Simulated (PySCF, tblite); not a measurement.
# C₃H₁₀BFSi: geometry, infrared bands and NMR shifts

Wanted: the infrared bands and NMR shifts of C₃H₁₀BFSi (`CBCC[SiH2]F`), by calculation.

Programs: tblite 0.8.0 and PySCF 2.14.0, with density-fitted response routines of our own. Each step states its level of theory. These are calculated values for one molecule in the gas phase, unless marked as measured. Atoms count from 0, in the outputs and in this text.

### Step 1. The starting structure

16 atoms, charge 0, multiplicity 1; geometry from: force field or distance geometry start.

Bonds of the start (Å): C0–B1 1.58, B1–C2 1.58, C2–C3 1.48, C3–Si4 1.86, Si4–F5 1.69, C0–H6 1.11, C0–H7 1.10, C0–H8 1.12, B1–H9 1.19, C2–H10 1.10, C2–H11 1.13, C3–H12 1.10, C3–H13 1.10, Si4–H14 1.47, Si4–H15 1.46.

### Step 2. Relaxing the molecule with GFN2-xTB

Job settings and geometry (Å):

```
{"job": {"kind": "relax", "xc": "GFN2-xTB", "basis": "xTB"}, "charge": 0, "multiplicity": 1}
C     -2.754000     0.341300     0.471500
B     -1.481900    -0.569700     0.238200
C     -0.081600     0.152300     0.242500
C      1.107300    -0.734900     0.190500
Si     2.642400     0.312400     0.201900
F      3.977900    -0.535300     0.794100
H     -3.693200    -0.207800     0.247100
H     -2.817300     0.788000     1.479600
H     -2.679800     1.195400    -0.252900
H     -1.628600    -1.735900     0.449600
H     -0.051100     0.828200     1.106000
H     -0.029900     0.771900    -0.698400
H      1.085500    -1.274000    -0.763800
H      1.143500    -1.503000     0.974200
H      2.319500     1.494400     1.018200
H      2.933600     0.685600    -1.174900
```

The run is started by

```sh
OMP_NUM_THREADS=1 python probes_run.py task.json out
```

This one command runs all jobs of the session in turn.

The log of the run:

```text
step      E/eV     max force
  0    -523.71103    1.755
  1    -523.90391    1.156
  2    -523.98890    0.695
  3    -524.02564    0.649
  4    -524.06500    0.390
  5    -524.08010    0.327
  6    -524.09862    0.404
  7    -524.11067    0.419
  8    -524.12370    0.327
  9    -524.13113    0.177
 10    -524.13531    0.130
 11    -524.13788    0.136
 12    -524.14081    0.144
 13    -524.14403    0.142
 14    -524.14675    0.143
 15    -524.14881    0.155
 16    -524.15073    0.136
 17    -524.15262    0.115
 18    -524.15428    0.089
 19    -524.15575    0.116
 20    -524.15729    0.130
 21    -524.15900    0.111
 22    -524.16058    0.078
 23    -524.16182    0.087
 24    -524.16300    0.096
 25    -524.16442    0.088
 26    -524.16584    0.090
 27    -524.16695    0.085
 28    -524.16791    0.094
 29    -524.16916    0.124
 30    -524.17099    0.167
 31    -524.17307    0.149
 32    -524.17469    0.078
 33    -524.17587    0.105
 34    -524.17718    0.112
 35    -524.17898    0.142
 36    -524.18088    0.123
 37    -524.18224    0.072
 38    -524.18301    0.060
 39    -524.18362    0.063
 40    -524.18435    0.080
 41    -524.18506    0.075
 42    -524.18564    0.058
 43    -524.18612    0.052
 44    -524.18659    0.055
 45    -524.18707    0.069
 46    -524.18754    0.051
 47    -524.18800    0.059
 48    -524.18845    0.066
 49    -524.18890    0.049
 50    -524.18926    0.053
 51    -524.18968    0.048
 52    -524.19014    0.070
 53    -524.19061    0.061
 54    -524.19097    0.044
 55    -524.19125    0.044
 56    -524.19158    0.051
 57    -524.19206    0.069
 58    -524.19272    0.061
 59    -524.19347    0.066
 60    -524.19422    0.061
 61    -524.19511    0.097
 62    -524.19621    0.121
 63    -524.19725    0.110
 64    -524.19753    0.156
 65    -524.19846    0.058
 66    -524.19895    0.054
 67    -524.20063    0.068
 68    -524.20182    0.099
 69    -524.20286    0.082
 70    -524.20372    0.072
 71    -524.20420    0.065
 72    -524.20478    0.060
 73    -524.20538    0.060
 74    -524.20595    0.054
 75    -524.20626    0.037
 76    -524.20647    0.026
 77    -524.20659    0.029
 78    -524.20669    0.022
 79    -524.20676    0.018
 80    -524.20681    0.015
 81    -524.20685    0.017
 82    -524.20689    0.021
 83    -524.20693    0.017
 84    -524.20696    0.012
 85    -524.20699    0.011
 86    -524.20700    0.010
```

Step by step: (not every step is listed)

| step | energy from step 0 (eV) | largest force (eV/Å) |
| --- | --- | --- |
| 0 | 0.0000 | 1.7545 |
| 1 | -0.1929 | 1.1563 |
| 2 | -0.2779 | 0.6952 |
| 3 | -0.3146 | 0.6488 |
| 4 | -0.3540 | 0.3897 |
| 5 | -0.3691 | 0.3275 |
| 6 | -0.3876 | 0.4037 |
| 7 | -0.3996 | 0.4190 |
| 8 | -0.4127 | 0.3271 |
| 15 | -0.4378 | 0.1545 |
| 22 | -0.4495 | 0.0779 |
| 29 | -0.4581 | 0.1242 |
| 36 | -0.4698 | 0.1225 |
| 43 | -0.4751 | 0.0522 |
| 50 | -0.4782 | 0.0530 |
| 57 | -0.4810 | 0.0689 |
| 64 | -0.4865 | 0.1555 |
| 71 | -0.4932 | 0.0647 |
| 78 | -0.4957 | 0.0223 |
| 81 | -0.4958 | 0.0170 |
| 82 | -0.4959 | 0.0208 |
| 83 | -0.4959 | 0.0170 |
| 84 | -0.4959 | 0.0122 |
| 85 | -0.4960 | 0.0106 |
| 86 | -0.4960 | 0.0098 |

Distances of close pairs at the start and the end, largest changes first:

| bond | before (Å) | after (Å) | change (Å) |
| --- | --- | --- | --- |
| Si4–F5 | 1.689 | 1.615 | -0.074 |
| C2–C3 | 1.484 | 1.536 | +0.052 |
| C0–H8 | 1.122 | 1.087 | -0.035 |
| C3–Si4 | 1.858 | 1.893 | +0.035 |
| C2–H11 | 1.128 | 1.096 | -0.032 |
| C0–H6 | 1.111 | 1.089 | -0.022 |
| B1–H9 | 1.194 | 1.173 | -0.021 |
| Si4–H14 | 1.472 | 1.458 | -0.015 |

The next job starts from the end point, and lists it.

### Step 3. Infrared spectrum with GFN2-xTB

Job settings and geometry (Å):

```
{"job": {"kind": "ir", "xc": "GFN2-xTB", "basis": "xTB"}, "charge": 0, "multiplicity": 1}
C     -2.848623     0.305495     0.402065
B     -1.516404    -0.527278     0.372216
C     -0.134344     0.204172     0.172087
C      1.124855    -0.658880     0.342804
Si     2.735937     0.315635     0.143991
F      3.968957    -0.721569     0.254183
H     -3.622966    -0.139503    -0.220510
H     -3.250760     0.296192     1.415989
H     -2.735803     1.346785     0.110173
H     -1.565127    -1.690747     0.514884
H     -0.073663     1.064239     0.846649
H     -0.124932     0.644534    -0.831207
H      1.090972    -1.477488    -0.379933
H      1.097655    -1.128391     1.329224
H      2.960617     1.263240     1.228496
H      2.886028     0.912509    -1.177554
```

The log of the run:

```text
mode    cm-1     km/mol
  1      18.9      0.17
  2      58.0      2.45
  3      67.4      0.58
  4      96.5      2.34
  5     107.5      2.04
  6     191.1     10.25
  7     275.8      0.19
  8     367.5     10.18
  9     468.8     56.98
 10     502.3      3.23
 11     581.1     36.36
 12     657.7     14.81
 13     726.6    162.86
 14     758.0     26.45
 15     761.1    130.51
 16     780.3    282.04
 17     792.6     17.43
 18     823.7    264.92
 19     874.0     83.25
 20     967.1     16.49
 21    1018.9     23.63
 22    1057.6     72.20
 23    1065.4     34.64
 24    1149.0     88.63
 25    1224.4    105.09
 26    1252.8      0.51
 27    1334.1     13.51
 28    1382.2     33.51
 29    1457.6     13.70
 30    1478.1      2.56
 31    1483.1      1.26
 32    1493.9      2.20
 33    2295.8    417.72
 34    2318.4    134.27
 35    2618.1    131.56
 36    2922.4     28.47
 37    2952.7     26.59
 38    2958.4     59.67
 39    2974.6     35.59
 40    2993.8     25.04
 41    3022.1     27.95
 42    3036.7     38.74
```

The strongest bands and the atoms that carry them (share of the mass-weighted mode):

| cm⁻¹ | km/mol | atoms |
| --- | --- | --- |
| 727 | 162.9 | H15 46 %, H14 43 % |
| 761 | 130.5 | H12 20 %, H13 19 %, C3 18 %, H7 10 % |
| 780 | 282.0 | H14 34 %, H15 34 %, Si4 16 % |
| 824 | 264.9 | Si4 43 %, F5 37 % |
| 1224 | 105.1 | H12 31 %, H13 17 %, C3 13 %, B1 11 % |
| 2296 | 417.7 | H15 52 %, H14 44 % |
| 2318 | 134.3 | H14 53 %, H15 45 % |
| 2618 | 131.6 | H9 92 % |

### Step 4. NMR shieldings: PBE0/pcSseg-1

The job, as its differences from that of step 3:

```diff
@@ -1,2 +1,2 @@
-{"job": {"kind": "ir", "xc": "GFN2-xTB", "basis": "xTB"}, "charge": 0, "multiplicity": 1}
+{"job": {"kind": "nmr", "xc": "PBE0", "basis": "pcSseg-1"}, "charge": 0, "multiplicity": 1}
 C     -2.848623     0.305495     0.402065
```

With the program's defaults for keys left out, this is: GIAO PBE0/pcSseg-1 NMR shielding, non-relativistic, gas phase.

The log of the run:

```text
coarse grid: 13256 points
cycle   1  E = -534.0037263562  dE =  2.485e-01  |g| = 6.626e-01  |ddm| = 3.340e+00
cycle   2  E = -533.9483745624  dE =  5.535e-02  |g| = 9.062e-01  |ddm| = 1.188e+00
cycle   3  E = -534.0914270241  dE = -1.431e-01  |g| = 8.197e-02  |ddm| = 6.995e-01
cycle   4  E = -534.0925587149  dE = -1.132e-03  |g| = 2.813e-02  |ddm| = 7.716e-02
cycle   5  E = -534.0927298046  dE = -1.711e-04  |g| = 4.084e-03  |ddm| = 2.584e-02
cycle   6  E = -534.0927332581  dE = -3.453e-06  |g| = 1.832e-03  |ddm| = 5.178e-03
final grid: 122088 points
cycle   7  E = -534.1306375843  dE = -3.118e-05  |g| = 7.555e-03  |ddm| = 2.166e-02
cycle   8  E = -534.1306312373  dE =  6.347e-06  |g| = 9.051e-03  |ddm| = 1.408e-02
cycle   9  E = -534.1306526431  dE = -2.141e-05  |g| = 5.239e-04  |ddm| = 7.770e-03
cycle  10  E = -534.1306526914  dE = -4.826e-08  |g| = 1.903e-04  |ddm| = 5.205e-04
cycle  11  E = -534.1306526976  dE = -6.210e-09  |g| = 4.599e-05  |ddm| = 1.454e-04
cycle  12  E = -534.1306526979  dE = -3.088e-10  |g| = 1.454e-05  |ddm| = 4.342e-05
converged SCF energy = -534.1306526979

GIAO shielding tensors (ppm)
atom      isotropic    diamagn.    paramagn.     s11        s22        s33       span
  0 C      170.893     252.553     -81.661    144.324    180.880    187.474     43.150
  1 B        6.849     190.423    -183.574    -64.563    -28.648    113.759    178.322
  2 C      164.630     254.412     -89.782    138.492    175.395    180.003     41.512
  3 C      171.638     251.487     -79.849    150.983    175.088    188.844     37.861
  4 Si     341.631     875.915    -534.284    290.496    332.493    401.906    111.410
  5 F      391.789     464.025     -72.236    368.921    378.760    427.687     58.766
  6 H       30.519      28.692       1.827     26.995     28.292     36.270      9.274
  7 H       30.966      28.611       2.355     27.248     28.872     36.777      9.529
  8 H       30.659      31.906      -1.247     27.209     30.766     34.002      6.794
  9 H       23.714      30.751      -7.036     16.812     26.498     27.832     11.020
 10 H       30.523      33.982      -3.459     25.009     31.024     35.537     10.529
 11 H       30.659      33.919      -3.260     25.018     31.166     35.793     10.776
 12 H       30.173      31.751      -1.578     25.945     28.699     35.876      9.932
 13 H       30.245      31.373      -1.128     26.071     28.913     35.751      9.679
 14 H       26.603      28.687      -2.083     23.082     25.760     30.968      7.886
 15 H       26.601      28.920      -2.319     23.074     25.852     30.878      7.804
```

Run time: 30 s. Hardware: 1 thread of Arm Neoverse N1, shared host; peak memory 0.73 GiB.

Shifts follow as δ = σ(reference) − σ, with reference shieldings (ppm) from runs at the same level and on the same kind of geometry: ¹H TMS 31.72, ¹³C TMS 186.9, ²⁹Si TMS 349.2, ¹⁹F CFCl3 170.9, ¹¹B BF3·OEt2 100.1. The references are single molecules in the gas phase, so shifts against H2O, NH3, PH3, H3PO4 or CFCl3 are not on the usual liquid scales and can be off by tens of ppm. Atoms listed in one row are averaged.

| atoms | environment | σ (ppm) | δ (ppm) | δ scaled to CDCl3 |
| --- | --- | --- | --- | --- |
| C2 | sp3 CH2 bonded to B | 164.6 | 22.3 | 19.8 |
| C0 | methyl carbon bonded to B | 170.9 | 16.0 | 13.7 |
| C3 | sp3 CH2 bonded to Si | 171.6 | 15.3 | 13.0 |
| H9 | hydrogen on a boron bonded to 2 C | 23.71 | 8.00 | – |
| H14, H15 | hydrogen on a silicon bonded to C, F | 26.60 | 5.11 | – |
| H12, H13 | hydrogen on an sp3 CH2 bonded to Si | 30.21 | 1.51 | 1.53 |
| H10, H11 | hydrogen on an sp3 CH2 bonded to B | 30.59 | 1.13 | 1.17 |
| H6, H7, H8 | hydrogen on a methyl carbon bonded to B | 30.71 | 1.00 | 1.05 |
| B1 | boron bonded to 2 C, H | 6.8 | 93.2 | – |
| Si4 | silicon bonded to C, F, 2 H | 341.6 | 7.5 | – |
| F5 | fluorine bonded to Si | 391.8 | -220.8 | – |

The scaled column applies a straight-line fit of computed shieldings to shifts measured in CDCl3, and one for carbons that bear F (root-mean-square error 0.16 ppm for H, 1.9 ppm for C).

The run also stored atomic charges by several schemes (e):

| atoms | Mulliken | IAO | Hirshfeld | ESP fit |
| --- | --- | --- | --- | --- |
| C0 | -0.53 | -0.58 | -0.19 | -0.68 |
| B1 | 0.33 | 0.22 | 0.20 | 0.60 |
| C2 | -0.49 | -0.40 | -0.14 | -0.19 |
| C3 | -0.54 | -0.56 | -0.16 | -0.27 |
| Si4 | 0.93 | 1.09 | 0.43 | 0.69 |
| F5 | -0.44 | -0.55 | -0.22 | -0.34 |

Mayer bond orders: C0–B1 1.05, B1–C2 0.99, C2–C3 1.02, C3–Si4 0.93, Si4–F5 0.91.

### Step 5. Results

| quantity | value |
| --- | --- |
| strongest single infrared mode (GFN2-xTB) | 2296 cm⁻¹, 418 km/mol |
| zero-point energy (GFN2-xTB) | 76.3 kcal/mol |
| ¹³C shifts against TMS (PBE0/pcSseg-1) | 22.3, 16.0, 15.3 ppm |
| ¹H shifts against TMS (PBE0/pcSseg-1, means over atoms taken as alike) | 8.00, 5.11, 1.51, 1.13, 1.00 ppm |
| ¹¹B shifts against BF3·OEt2 (PBE0/pcSseg-1) | 93.2 ppm |
| ²⁹Si shifts against TMS (PBE0/pcSseg-1) | 7.5 ppm |
| ¹⁹F shifts against CFCl3 (PBE0/pcSseg-1) | -220.8 ppm |

**Reading.** Over 86 steps the energy fell by 0.496 eV; of the close pairs, Si4–F5 changed most, 1.689 to 1.615 Å. No mode is imaginary among the 42: a minimum at this level. The strongest single mode, at 2296 cm⁻¹, moves mainly H15 and H14. Unscaled tight-binding wavenumbers are off by several per cent, some by more. Its intensities can rank the bands wrongly. At PBE0/pcSseg-1: The widest tensor belongs to B1: span 178 ppm, with a paramagnetic part of -184 ppm.
